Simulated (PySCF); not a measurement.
**SnF2 (SMILES [F][Sn][F]): CISD/STO-3G**

What is the energy change on altering one bond length of SnF2 at CISD/STO-3G? Input form: a Python script.

The calculation is run with PySCF 2.14.0.

7 further runs of the same task are left out: 7 set aside as unsound or not needed.

## 1. The structure to begin with

The species is SnF2 (3 atoms), meant as a singlet with charge 0. SMILES: `[F][Sn][F]`. The shape comes from GFN2-xTB, which is rough for such elements, and wasn't checked as a minimum.

Bond lengths: Sn1–F2 2.077 Å, Sn1–F3 2.076 Å. Angles: F2–Sn1–F3 102.6°.

## 2. A single-point energy at CISD/STO-3G

job.py

```python
from pyscf import gto, ci

mol = gto.Mole()
mol.atom = '''
Sn     0.009997    -0.014286    -1.634897
F      3.058163    -0.040119     0.837262
F     -3.068178     0.054405     0.797634
'''
mol.unit = 'bohr'
mol.basis = 'sto-3g'
mol.spin = 0
mol.verbose = 3
mol.charge = 0
mol.max_memory = 1860
mol.build()

mf = mol.RHF()
mf.conv_tol = 1e-10
mf.kernel()
if not mf.converged:
    mf = mf.newton().run(mf.mo_coeff, mf.mo_occ)

cisd = ci.CISD(mf, frozen=20)
cisd.kernel()
etot = cisd.e_tot
print('E = %.10f Eh' % etot)
```

Run with:

```
$ OMP_NUM_THREADS=1 python job.py
```

What it wrote:

```text
converged SCF energy = -6159.31021387996
E(RCISD) = -6159.405416966021  E_corr = -0.09520308606526795
E = -6159.4054169660 Eh
```

Wall time 0.96 s (1 thread of Arm Neoverse V1, shared host); peak memory 0.12 GiB.

## 3. The distorted shape, same level

mol.xyz

```xyz
3
F2Sn
Sn    -0.317347    -0.004826    -1.126819
F      1.618310    -0.021230     0.443060
F     -1.946247     0.031524     0.160421
```

calc.py

```python
from pyscf import gto, scf, ci

mol = gto.M(
    atom='mol.xyz',
    basis='sto-3g',
    verbose=3,
    max_memory=1860,
)

myscf = scf.RHF(mol)
myscf.conv_tol = 1e-10
myscf.kernel()
if not myscf.converged:
    myscf = myscf.newton().run(myscf.mo_coeff, myscf.mo_occ)

cisd = ci.CISD(myscf, frozen=20)
cisd.kernel()
etot = cisd.e_tot
print('E(%s) = %.9f' % ('CISD', etot))
```

Run with:

```
$ OMP_NUM_THREADS=1 python calc.py
```

What it wrote:

```text
converged SCF energy = -6159.22291856746
E(RCISD) = -6159.344423674072  E_corr = -0.1215051066102623
E(CISD) = -6159.344423674
```

Wall time 0.84 s (1 thread of Arm Neoverse V1, shared host); peak memory 0.1 GiB.

## 4. Outcome

At CISD/STO-3G, 20 core orbitals frozen:

```
                                                          quantity           value
                                         first shape: total energy  -6159.40542 Eh
                 first shape: dipole moment (Hartree–Fock density)          1.12 D
                  first shape: HOMO energy (Hartree–Fock orbitals)        -5.53 eV
                  first shape: LUMO energy (Hartree–Fock orbitals)         4.24 eV
                first shape: HOMO–LUMO gap (Hartree–Fock orbitals)         9.77 eV
         first shape: correlation energy (20 core orbitals frozen)       -95.2 mEh
                                     distorted shape: total energy  -6159.34442 Eh
             distorted shape: dipole moment (Hartree–Fock density)          1.90 D
              distorted shape: HOMO energy (Hartree–Fock orbitals)        -5.20 eV
              distorted shape: LUMO energy (Hartree–Fock orbitals)         3.83 eV
            distorted shape: HOMO–LUMO gap (Hartree–Fock orbitals)         9.03 eV
     distorted shape: correlation energy (20 core orbitals frozen)      -121.5 mEh
energy change with the Sn1–F2 bond stretched from 2.077 to 2.492 Å        1.660 eV
```

With the Sn1–F2 bond stretched from 2.077 to 2.492 Å the energy rises by 1.66 eV (160 kJ/mol). The first shape isn't relaxed at this level, so the change isn't measured from a minimum. The minimal basis adds a large error of its own. Relativity is left out (first shape) although the molecule holds a heavy atom. Relativity is left out (distorted shape) although the molecule holds a heavy atom.
